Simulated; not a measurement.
# BaZn: the cost of one run

Computed with an electronic-structure code (DFT PBEsol, scalar-relativistic, plane waves, PAW, unless a step's input says otherwise).

## (1) The starting structure

The structure is cubic, space group Pm-3m (No. 221). The conventional cell has a = 4.079 Å, b = 4.079 Å, c = 4.079 Å, α = 90.00°, β = 90.00°, γ = 90.00°. Around Ba (site symmetry m-3m) lie 8 Zn at 3.53 Å. Zn (site symmetry m-3m) has 8 Ba at 3.53 Å as nearest neighbours.

Coordinates:

```xyz
2
Lattice="4.0785 0.0000 0.0000 0.0000 4.0785 0.0000 0.0000 0.0000 4.0785" Properties=species:S:1:pos:R:3 pbc="T T T"
Ba    0.0000    0.0000    0.0000
Zn    2.0393    2.0393    2.0393
```

The structure comes from the Materials Project (structure only).

## (2) A distortion that keeps the symmetry

The change: strain xx, yy, zz, yz, xz, xy = +2.3, +2.3, +2.3, +0.0, +0.0, +0.0 %.

File input.yaml:

```yaml
crystal:
  lattice:
    - [4.1711771631, 0.0, 0.0]
    - [0.0, 4.1711771631, 0.0]
    - [0.0, 0.0, 4.1711771631]
  atoms:
    - { symbol: Ba, position: [0.0, 0.0, 0.0] }
    - { symbol: Zn, position: [0.5, 0.5, 0.5] }
basis:
  ecutwfc: 420
kpoints:
  mp_grid: { grid: [10, 10, 10] }
hamiltonian:
  xc: pbesol
scf:
  occupations: { method: gaussian, width: 0.1 }
output:
  forces: true
  stress: true
  eigenvalues: true
```

Run with:

```
dft run input.yaml --threads 1 --pin off --max-ram 1331MiB --backend cpu --events-out ev --progress --plain --runs-dir out
```

Q: Estimate wall time and peak memory on 1 thread of an x86-64 CPU, shared host.

About 8.1 s, with a peak of 0.39 GiB.
